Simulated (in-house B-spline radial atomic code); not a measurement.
**Hs⁵⁴⁺: ionisation energy by several methods**

Wanted: one ionisation energy, Hs⁵⁴⁺ to configuration [Kr] 4d10 4f7, up the ladder of functionals.

Method: non-relativistic, several functionals, spin-polarised, exact exchange averaged over the configuration; spherical all-electron atom at the radial basis limit. Code: in-house B-spline radial atomic code version 1.

### 1 What is computed

```
element       : hassium (Z = 108)
charge        : +54
electrons     : 54
configuration : [Kr] 4d10 4f8
nucleus       : point
```

Outer shells as boxes (Hund's rule):

[Kr] 4d10 4f8
```
[Kr] core
4d [↑↓][↑↓][↑↓][↑↓][↑↓]
4f [↑↓][↑ ][↑ ][↑ ][↑ ][↑ ][↑ ]
```

Where spins are not typed, each open shell is filled with up spins first.

The configuration is taken from the isoelectronic series, and need not be the lowest at this charge.

### 2 r2SCAN0, a global hybrid

The run's settings:

```ini
Z = 108
electrons = 54.0
configuration = [Kr] 4d10 4f8
hamiltonian = nr
method = r2scan0
spin_polarised = True
exact_exchange = averaged over the configuration
```

Command:

```bash
$ python run_scf.py task.json out
```

One command runs all members of the session, one after another, from task.json.

From the run's result record (rounded, not every field):

```text
status: converged
scf [iteration, energy, orbital gradient]:
  - [1, -35621.0272291, 0.246]
  - [2, -35621.0385282, 0.00389]
  - [3, -35621.0385361, 0.00182]
  - [4, -35621.0385374, 0.000868]
  - [5, -35621.0385377, 5.78e-05]
  - [6, -35621.0385378, 1.05e-05]
  - [7, -35621.0385378, 1.55e-07]
energy [hartree]: {"total": -35621.0385378, "kinetic": 35617.6130101, "nuclear": -79087.0856299, "coulomb": 8309.83410717, "exact_exchange": -114.362138197, "xc": -347.037886896}
orbitals [hartree, bohr; first row names the columns]:
  - ["name", "occ", "eps", "<r>", "<r^2>", "<1/r>", "r_max", "density_at_nucleus", "spin_orbit_zeta"]
  - ["1s up", 1.0, -5253.4915, 0.013987, 0.00026128, 107.43, 0.0092927, 396780.0, "-"]
  - ["1s down", 1.0, -5253.4926, 0.013987, 0.00026128, 107.43, 0.0092927, 396780.0, "-"]
  - ["2s up", 1.0, -1019.6227, 0.058166, 0.0039607, 25.672, 0.050031, 45279.0, "-"]
  - ["2s down", 1.0, -1019.5731, 0.058159, 0.0039596, 25.674, 0.05003, 45287.0, "-"]
  - ["2p up", 3.0, -993.94666, 0.048975, 0.0028975, 25.707, 0.038664, "-", 130.79]
  - ["2p down", 3.0, -993.91358, 0.04897, 0.0028968, 25.709, 0.038663, "-", 130.81]
  - ["3s up", 1.0, -337.43287, 0.14214, 0.022986, 10.334, 0.13345, 10969.0, "-"]
  - ["3s down", 1.0, -336.51726, 0.14198, 0.022935, 10.35, 0.13334, 11005.0, "-"]
  - ["3p up", 3.0, -324.66357, 0.13428, 0.020804, 10.294, 0.12466, "-", 31.027]
  - ["3p down", 3.0, -323.8095, 0.13409, 0.020745, 10.312, 0.12453, "-", 31.146]
  - ["3d up", 5.0, -301.01908, 0.11568, 0.015509, 10.24, 0.096598, "-", 5.3143]
  - ["3d down", 5.0, -300.34543, 0.11543, 0.015439, 10.259, 0.096447, "-", 5.3388]
  - ["4s up", 1.0, -150.52622, 0.28368, 0.090277, 5.0651, 0.27846, 3477.9, "-"]
  - ["4s down", 1.0, -149.89613, 0.2843, 0.090641, 5.0457, 0.27872, 3445.6, "-"]
  - ["4p up", 3.0, -144.3067, 0.27961, 0.088294, 5.0064, 0.27338, "-", 9.6519]
  - ["4p down", 3.0, -143.62441, 0.28033, 0.088706, 4.985, 0.27369, "-", 9.5486]
  - ["4d up", 5.0, -132.8994, 0.26836, 0.08222, 4.8998, 0.25794, "-", 1.583]
  - ["4d down", 5.0, -132.04875, 0.2693, 0.08275, 4.8746, 0.25836, "-", 1.5612]
  - ["4f up", 7.0, -117.69641, 0.24294, 0.066895, 4.737, 0.20855, "-", 0.38977]
  - ["4f down", 1.0, -116.77461, 0.24376, 0.067396, 4.725, 0.20894, "-", 0.38784]
sum_r [bohr^k]: {"-1": 732.2878, "1": 9.563303, "2": 2.423568}
density_at_nucleus [bohr^-3]: 913019.3
spin_density_at_nucleus [bohr^-3]: -12.6795
mass_velocity [hartree]: -11822.13
darwin [hartree]: 8248.106
ionisation_energy [hartree]: 117.970344
```

Wall time 0.58 s (1 thread, shared host).

The run also solves the next ion with the same method; the record keeps the difference, ionisation_energy. Meta-GGA runs start from a PBE run whose iterations are not counted.

### 3 PBE0, a global hybrid

The settings differ from step 2 so:

```diff
@@ -4,3 +4,3 @@
 hamiltonian = nr
-method = r2scan0
+method = pbe0
 spin_polarised = True
```

Main fields:

```text
status: converged
iterations: 8
energy [hartree]: {"total": -35620.450006, "kinetic": 35617.009546, "nuclear": -79086.8346582, "coulomb": 8310.16623529, "exact_exchange": -114.3553493, "xc": -346.435779836}
orbitals [hartree, bohr; first row names the columns]:
  - ["name", "occ", "eps", "<r>"]
  - ["1s up", 1.0, -5250.2402, 0.013986]
  - ["1s down", 1.0, -5250.2411, 0.013986]
  - ["2s up", 1.0, -1017.989, 0.058167]
  - ["2s down", 1.0, -1017.9304, 0.05816]
  - ["2p up", 3.0, -992.58244, 0.048967]
  - ["2p down", 3.0, -992.54608, 0.048962]
  - ["3s up", 1.0, -336.6006, 0.14218]
  - ["3s down", 1.0, -335.87479, 0.14205]
  - ["3p up", 3.0, -323.9472, 0.13428]
  - ["3p down", 3.0, -323.25674, 0.13413]
  - ["3d up", 5.0, -300.49613, 0.11563]
  - ["3d down", 5.0, -299.92543, 0.11543]
  - ["4s up", 1.0, -150.08275, 0.28395]
  - ["4s down", 1.0, -149.52668, 0.28444]
  - ["4p up", 3.0, -143.94386, 0.27979]
  - ["4p down", 3.0, -143.35083, 0.28035]
  - ["4d up", 5.0, -132.66671, 0.2684]
  - ["4d down", 5.0, -131.93932, 0.26915]
  - ["4f up", 7.0, -117.58463, 0.24291]
  - ["4f down", 1.0, -116.84264, 0.24357]
sum_r [bohr^k]: {"-1": 732.2855, "1": 9.563348, "2": 2.423952}
ionisation_energy [hartree]: 118.053808
```

It took 0.63 s on 1 thread, shared host.

### 4 M06-2X, a global hybrid

The settings differ from step 3 so:

```diff
@@ -4,3 +4,3 @@
 hamiltonian = nr
-method = pbe0
+method = m062x
 spin_polarised = True
```

Main fields:

```text
status: converged
iterations: 7
energy [hartree]: {"total": -35623.5779197, "kinetic": 35619.6340547, "nuclear": -79090.9845409, "coulomb": 8311.19939188, "exact_exchange": -247.011402164, "xc": -216.41542325}
orbitals [hartree, bohr; first row names the columns]:
  - ["name", "occ", "eps", "<r>"]
  - ["1s up", 1.0, -5257.1477, 0.013989]
  - ["1s down", 1.0, -5257.1487, 0.013989]
  - ["2s up", 1.0, -1020.4939, 0.058185]
  - ["2s down", 1.0, -1020.424, 0.058178]
  - ["2p up", 3.0, -995.44327, 0.04896]
  - ["2p down", 3.0, -995.39954, 0.048954]
  - ["3s up", 1.0, -337.85126, 0.14227]
  - ["3s down", 1.0, -337.24814, 0.1422]
  - ["3p up", 3.0, -325.27941, 0.13431]
  - ["3p down", 3.0, -324.62195, 0.1342]
  - ["3d up", 5.0, -301.76063, 0.11564]
  - ["3d down", 5.0, -301.06825, 0.11542]
  - ["4s up", 1.0, -150.61922, 0.28425]
  - ["4s down", 1.0, -150.02621, 0.28468]
  - ["4p up", 3.0, -144.52853, 0.27987]
  - ["4p down", 3.0, -143.88766, 0.28035]
  - ["4d up", 5.0, -133.25382, 0.26826]
  - ["4d down", 5.0, -132.42254, 0.26894]
  - ["4f up", 7.0, -118.11133, 0.24276]
  - ["4f down", 1.0, -117.45199, 0.24329]
sum_r [bohr^k]: {"-1": 732.3239, "1": 9.561573, "2": 2.423202}
ionisation_energy [hartree]: 118.148283
```

Wall time 0.58 s (1 thread, shared host).

### 5 The ladder

| method | rung | total energy (hartree) | ΔSCF (eV) | −ε highest (eV) |
| --- | --- | --- | --- | --- |
| r2SCAN0 | global hybrid | -35621.0385 | 3210.14 | 3177.60 (4f down) |
| PBE0 | global hybrid | -35620.4500 | 3212.41 | 3179.45 (4f down) |
| M06-2X | global hybrid | -35623.5779 | 3214.98 | 3196.03 (4f down) |

For the ionisation energy the methods span 4.84 eV, from r2SCAN0 (3210.14 eV) to M06-2X (3214.98 eV), which is 0.15 % of the mean. No tabulated value is at hand. Relativistic terms that a run leaves out are large in so heavy an atom.

What each method cost (CPU seconds, one thread, shared host; runs marked * also made radial tables):

| method | CPU time |
| --- | --- |
| r2SCAN0 | 0.58 s |
| M06-2X | 0.58 s |
| PBE0 | 0.62 s |
